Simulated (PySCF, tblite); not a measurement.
**C3H7GaN2: geometry, infrared bands and NMR shifts**

Wanted: the infrared bands and NMR shifts of C3H7GaN2 (`[H]/N=[CH]\[Ga@H-]([CH3])[N+]#C`), by calculation.

Computed with tblite 0.8.0 and PySCF 2.14.0, with density-fitted response routines of our own, on a single molecule in the gas phase. Atoms are numbered from 0 throughout.

## Step 1: The starting structure

13 atoms, charge 0, multiplicity 1; geometry from: force field or distance geometry start.

Bonds of the start (Å): C0–N1 1.18, N1–Ga2 1.84, Ga2–C3 1.98, Ga2–C4 1.99, C4–N5 1.29, C0–H6 1.07, Ga2–H7 1.63, C3–H8 1.12, C3–H9 1.10, C3–H10 1.12, C4–H11 1.10, N5–H12 1.02.

## Step 2: Relaxing the molecule with GFN2-xTB

Job settings and geometry (Å):

```
{"job": {"kind": "relax", "xc": "GFN2-xTB", "basis": "xTB"}, "charge": 0, "multiplicity": 1}
C      2.886800     0.077300     0.707000
N      1.788800     0.057300     0.270300
Ga     0.070100    -0.015000    -0.393700
C     -0.771100    -1.768700    -0.006000
C     -1.053600     1.434000     0.386700
N     -1.449300     2.429700    -0.326200
H      3.879300     0.126000     1.094900
H      0.087100     0.176500    -2.010200
H     -1.367000    -2.128800    -0.880400
H     -0.032700    -2.559200     0.185100
H     -1.514100    -1.699300     0.823500
H     -1.324600     1.345600     1.444700
H     -1.204100     2.525000    -1.313300
```

Run with:

```
> OMP_NUM_THREADS=1 python probes_run.py task.json out
```

One launch serves the whole session: the jobs run in the order shown.

The log of the run:

```text
step      E/eV     max force
  0    -459.27266    3.380
  1    -459.25181    8.372
  2    -459.52537    1.874
  3    -459.59254    1.768
  4    -459.66348    0.880
  5    -459.71381    0.662
  6    -459.73010    0.567
  7    -459.76011    0.358
  8    -459.77734    0.313
  9    -459.79482    0.355
 10    -459.80549    0.387
 11    -459.81646    0.336
 12    -459.82663    0.290
 13    -459.83467    0.352
 14    -459.84142    0.371
 15    -459.84756    0.257
 16    -459.85174    0.150
 17    -459.85418    0.122
 18    -459.85576    0.118
 19    -459.85725    0.112
 20    -459.85848    0.082
 21    -459.85931    0.070
 22    -459.86012    0.084
 23    -459.86141    0.111
 24    -459.86351    0.128
 25    -459.86621    0.175
 26    -459.86869    0.148
 27    -459.87056    0.115
 28    -459.87237    0.167
 29    -459.87460    0.176
 30    -459.87661    0.135
 31    -459.87798    0.098
 32    -459.87894    0.094
 33    -459.87986    0.111
 34    -459.88085    0.106
 35    -459.88167    0.087
 36    -459.88226    0.055
 37    -459.88279    0.076
 38    -459.88351    0.117
 39    -459.88449    0.144
 40    -459.88562    0.133
 41    -459.88672    0.094
 42    -459.88772    0.097
 43    -459.88871    0.115
 44    -459.88985    0.121
 45    -459.89105    0.117
 46    -459.89202    0.075
 47    -459.89278    0.084
 48    -459.89351    0.075
 49    -459.89452    0.119
 50    -459.89605    0.126
 51    -459.89731    0.074
 52    -459.89790    0.063
 53    -459.89828    0.080
 54    -459.89865    0.074
 55    -459.89924    0.055
 56    -459.90010    0.065
 57    -459.90124    0.086
 58    -459.90266    0.084
 59    -459.90433    0.171
 60    -459.90559    0.148
 61    -459.90792    0.155
 62    -459.91009    0.112
 63    -459.91221    0.092
 64    -459.91307    0.113
 65    -459.91454    0.199
 66    -459.91553    0.142
 67    -459.91651    0.281
 68    -459.91719    0.137
 69    -459.91782    0.170
 70    -459.91840    0.087
 71    -459.91942    0.118
 72    -459.92075    0.093
 73    -459.92217    0.076
 74    -459.92341    0.100
 75    -459.92421    0.129
 76    -459.92486    0.087
 77    -459.92537    0.062
 78    -459.92577    0.072
 79    -459.92616    0.097
 80    -459.92657    0.101
 81    -459.92709    0.078
 82    -459.92771    0.058
 83    -459.92831    0.053
 84    -459.92884    0.095
 85    -459.92929    0.112
 86    -459.92961    0.092
 87    -459.92980    0.058
 88    -459.92992    0.024
 89    -459.93004    0.053
 90    -459.93015    0.028
 91    -459.93027    0.023
 92    -459.93035    0.022
 93    -459.93051    0.023
 94    -459.93073    0.033
 95    -459.93095    0.044
 96    -459.93108    0.047
 97    -459.93118    0.054
 98    -459.93127    0.098
 99    -459.93143    0.063
100    -459.93169    0.049
101    -459.93240    0.098
102    -459.93275    0.080
103    -459.93335    0.103
104    -459.93396    0.087
105    -459.93441    0.066
106    -459.93395    0.150
107    -459.93470    0.073
108    -459.93483    0.039
109    -459.93523    0.088
110    -459.93564    0.151
111    -459.93600    0.112
112    -459.93637    0.066
113    -459.93667    0.036
114    -459.93689    0.033
115    -459.93705    0.030
116    -459.93717    0.032
117    -459.93723    0.017
118    -459.93726    0.012
119    -459.93726    0.008
```

Along the way: (not every step is listed) (the energy doesn't fall at every step)

| step | energy from step 0 (eV) | largest force (eV/Å) |
| --- | --- | --- |
| 0 | 0.0000 | 3.3805 |
| 1 | 0.0208 | 8.3724 |
| 2 | -0.2527 | 1.8738 |
| 3 | -0.3199 | 1.7683 |
| 4 | -0.3908 | 0.8800 |
| 5 | -0.4412 | 0.6620 |
| 6 | -0.4574 | 0.5674 |
| 7 | -0.4875 | 0.3584 |
| 8 | -0.5047 | 0.3126 |
| 18 | -0.5831 | 0.1184 |
| 28 | -0.5997 | 0.1667 |
| 38 | -0.6109 | 0.1175 |
| 48 | -0.6209 | 0.0755 |
| 58 | -0.6300 | 0.0840 |
| 68 | -0.6445 | 0.1367 |
| 78 | -0.6531 | 0.0722 |
| 88 | -0.6573 | 0.0240 |
| 98 | -0.6586 | 0.0977 |
| 108 | -0.6622 | 0.0392 |
| 114 | -0.6642 | 0.0329 |
| 115 | -0.6644 | 0.0298 |
| 116 | -0.6645 | 0.0318 |
| 117 | -0.6646 | 0.0170 |
| 118 | -0.6646 | 0.0117 |
| 119 | -0.6646 | 0.0077 |

Distances of close pairs at the start and the end, largest changes first:

```csv
bond,before (Å),after (Å),change (Å)
N1–Ga2,1.844,2.091,+0.247
Ga2–C4,1.993,2.061,+0.068
Ga2–H7,1.628,1.583,-0.045
C0–N1,1.182,1.146,-0.036
Ga2–C3,1.983,2.018,+0.035
C4–N5,1.287,1.262,-0.025
C3–H8,1.118,1.095,-0.023
C3–H10,1.116,1.096,-0.020
```

The end geometry stands in the next job.

## Step 3: Vibrational analysis with GFN2-xTB

Job settings and geometry (Å):

```
{"job": {"kind": "ir", "xc": "GFN2-xTB", "basis": "xTB"}, "charge": 0, "multiplicity": 1}
C      2.477627     0.558043     0.607154
N      1.588044    -0.042994     0.207316
Ga    -0.338044    -0.266020    -0.574613
C     -0.905519    -2.131523    -0.053868
C     -0.967514     1.461012     0.357140
N     -0.670347     2.612575    -0.065793
H      3.292381     1.116137     0.989791
H      0.259336     0.116180    -1.989551
H     -1.893736    -2.387802    -0.449655
H     -0.201614    -2.883509    -0.422882
H     -0.957359    -2.229052     1.036674
H     -1.591169     1.468732     1.259667
H     -0.096475     2.608707    -0.919108
```

The log of the run:

```text
mode    cm-1     km/mol
  1      39.2      7.22
  2      66.9      3.14
  3      74.6      0.50
  4      76.7      2.48
  5      87.9      4.60
  6     134.8     21.60
  7     176.3     18.16
  8     192.0      3.04
  9     212.0      4.11
 10     424.6     39.83
 11     483.3      4.63
 12     516.9     53.35
 13     535.1    152.04
 14     568.0     43.62
 15     616.9    113.31
 16     658.0    158.76
 17     673.1    140.52
 18     723.9     24.35
 19    1102.0     30.85
 20    1136.3     87.01
 21    1285.6      1.38
 22    1336.7    204.11
 23    1445.3      0.75
 24    1451.6      1.09
 25    1547.9    403.32
 26    1661.5    237.01
 27    2174.8    217.62
 28    2858.8     99.12
 29    2912.4     36.18
 30    2928.8     28.46
 31    2935.8     26.41
 32    3156.6     29.67
 33    3270.5    160.12
```

The strongest bands and the atoms that carry them (share of the mass-weighted mode):

| cm⁻¹ | km/mol | atoms |
| --- | --- | --- |
| 535 | 152.0 | H7 61 %, H10 12 % |
| 658 | 158.8 | H7 31 %, H10 25 %, H9 17 %, C3 13 % |
| 673 | 140.5 | H6 68 %, C0 20 % |
| 1337 | 204.1 | H11 40 %, H12 37 %, C4 12 %, N5 11 % |
| 1548 | 403.3 | H7 92 % |
| 1662 | 237.0 | C4 51 %, N5 41 % |
| 2175 | 217.6 | N1 47 %, C0 42 %, H6 11 % |
| 3270 | 160.1 | H6 85 %, C0 14 % |

## Step 4: Shielding tensors: PBE0/pcSseg-1

Settings changed since step 3:

```diff
@@ -1,2 +1,2 @@
-{"job": {"kind": "ir", "xc": "GFN2-xTB", "basis": "xTB"}, "charge": 0, "multiplicity": 1}
+{"job": {"kind": "nmr", "xc": "PBE0", "basis": "pcSseg-1"}, "charge": 0, "multiplicity": 1}
 C      2.477627     0.558043     0.607154
```

Method: GIAO PBE0/pcSseg-1 NMR shielding, non-relativistic, gas phase.

The log of the run:

```text
coarse grid: 50504 points
cycle   1  E = -2151.9347551239  dE = -1.477e-01  |g| = 1.042e+00  |ddm| = 3.310e+00
cycle   2  E = -2151.7791688192  dE =  1.556e-01  |g| = 1.378e+00  |ddm| = 1.347e+00
cycle   3  E = -2152.0419930975  dE = -2.628e-01  |g| = 3.171e-01  |ddm| = 8.804e-01
cycle   4  E = -2152.0608438608  dE = -1.885e-02  |g| = 1.053e-01  |ddm| = 1.987e-01
cycle   5  E = -2152.0627292550  dE = -1.885e-03  |g| = 3.228e-02  |ddm| = 7.350e-02
cycle   6  E = -2152.0629579216  dE = -2.287e-04  |g| = 6.731e-03  |ddm| = 2.213e-02
cycle   7  E = -2152.0629678016  dE = -9.880e-06  |g| = 9.897e-04  |ddm| = 5.926e-03
final grid: 106504 points
cycle   8  E = -2152.0629528411  dE =  6.216e-08  |g| = 1.326e-03  |ddm| = 2.446e-03
cycle   9  E = -2152.0629519785  dE =  8.626e-07  |g| = 2.491e-03  |ddm| = 2.285e-03
cycle  10  E = -2152.0629531528  dE = -1.174e-06  |g| = 4.040e-04  |ddm| = 1.411e-03
cycle  11  E = -2152.0629531835  dE = -3.071e-08  |g| = 7.362e-05  |ddm| = 2.418e-04
cycle  12  E = -2152.0629531846  dE = -1.081e-09  |g| = 2.793e-05  |ddm| = 6.112e-05
cycle  13  E = -2152.0629531848  dE = -1.619e-10  |g| = 2.889e-06  |ddm| = 1.699e-05
converged SCF energy = -2152.0629531848

GIAO shielding tensors (ppm)
atom      isotropic    diamagn.    paramagn.     s11        s22        s33       span
  0 C       64.818     262.769    -197.951    -30.055    -26.423    250.933    280.988
  1 N       -3.108     335.947    -339.055   -180.722   -176.616    348.013    528.735
  2 Ga    1496.114    2637.879   -1141.765   1319.491   1398.075   1770.775    451.284
  3 C      195.903     251.315     -55.412    192.001    195.717    199.992      7.991
  4 C      -27.080     257.733    -284.814   -181.895    -27.629    128.283    310.178
  5 N     -179.436     324.411    -503.848   -624.195   -133.020    218.906    843.101
  6 H       28.159      29.935      -1.777     23.297     23.661     37.519     14.222
  7 H       27.165      29.048      -1.882     21.256     23.794     36.447     15.191
  8 H       31.760      28.887       2.873     27.249     28.094     39.938     12.689
  9 H       31.699      29.349       2.350     26.754     28.979     39.365     12.611
 10 H       31.620      30.537       1.083     26.848     28.839     39.175     12.327
 11 H       21.463      30.481      -9.018     14.996     21.872     27.522     12.526
 12 H       18.415      35.175     -16.760      3.589     24.271     27.385     23.796
```

It took 42 s on 1 thread of Arm Neoverse N1, shared host; peak memory 0.73 GiB.

The references, computed at this level on geometries of the same kind, shield at (ppm): 1H TMS 31.72, 13C TMS 186.9, 15N NH3 267.7. Their shielding less the atom's gives the shift. The references are single molecules in the gas phase, so shifts against H2O, NH3, PH3, H3PO4 or CFCl3 are not on the usual liquid scales and can be off by tens of ppm. Atoms listed in one row are averaged.

```csv
atoms,environment,σ (ppm),δ (ppm)
C4,"carbon bonded to Ga, N, H",-27.1,214.0
C0,"carbon bonded to N, H",64.8,122.1
C3,"carbon bonded to Ga, 3 H",195.9,-9.0
H12,hydrogen on a nitrogen bonded to C,18.41,13.30
H11,"hydrogen on a carbon bonded to Ga, N",21.46,10.25
H7,"hydrogen on a Ga bonded to 2 C, N",27.17,4.55
H6,hydrogen on a carbon bonded to N,28.16,3.56
"H8, H9, H10",hydrogen on a carbon bonded to Ga,31.69,0.02
N5,"nitrogen bonded to C, H",-179.4,447.2
N1,"nitrogen bonded to C, Ga",-3.1,270.8
Ga2,"Ga bonded to 2 C, N, H",1496,–
```

The run also stored atomic charges by several schemes (e):

```csv
atoms,Mulliken,IAO,Hirshfeld,ESP fit
C0,0.22,0.07,0.15,0.05
N1,-0.36,-0.09,-0.07,-0.15
Ga2,0.78,0.51,0.33,0.58
C3,-0.68,-0.72,-0.26,-0.82
C4,-0.31,-0.22,-0.09,0.08
N5,-0.34,-0.41,-0.25,-0.66
```

Mayer bond orders: C0–N1 2.82, N1–Ga2 0.19, Ga2–C3 0.89, Ga2–C4 0.71, C4–N5 1.96.

## Step 5: What came out

| quantity | value |
| --- | --- |
| strongest single infrared mode (GFN2-xTB) | 1548 cm⁻¹, 403 km/mol |
| zero-point energy (GFN2-xTB) | 53.6 kcal/mol |
| 13C shifts against TMS (PBE0/pcSseg-1) | 214.0, 122.1, -9.0 ppm |
| 1H shifts against TMS (PBE0/pcSseg-1, means over atoms taken as alike) | 13.30, 10.25, 4.55, 3.56, 0.02 ppm |
| 15N shifts against NH3 (PBE0/pcSseg-1) | 447.2, 270.8 ppm |
| shieldings of Ga (PBE0/pcSseg-1) | Ga2 1496.1 ppm |

In words: The optimisation took 119 steps and gained 0.665 eV; among the close pairs (by a distance rule), N1–Ga2 changed most, from 1.844 to 2.091 Å. No mode is imaginary among the 33: a minimum at this level. The strongest single mode, at 1548 cm⁻¹, moves mainly H7. Unscaled tight-binding wavenumbers are off by several per cent, some by more. Its intensities can rank the bands wrongly. At PBE0/pcSseg-1: The widest tensor belongs to N5: span 843 ppm, with a paramagnetic part of -504 ppm. Spin-orbit coupling is left out, which matters for shieldings and couplings at and beside the heavy atoms.
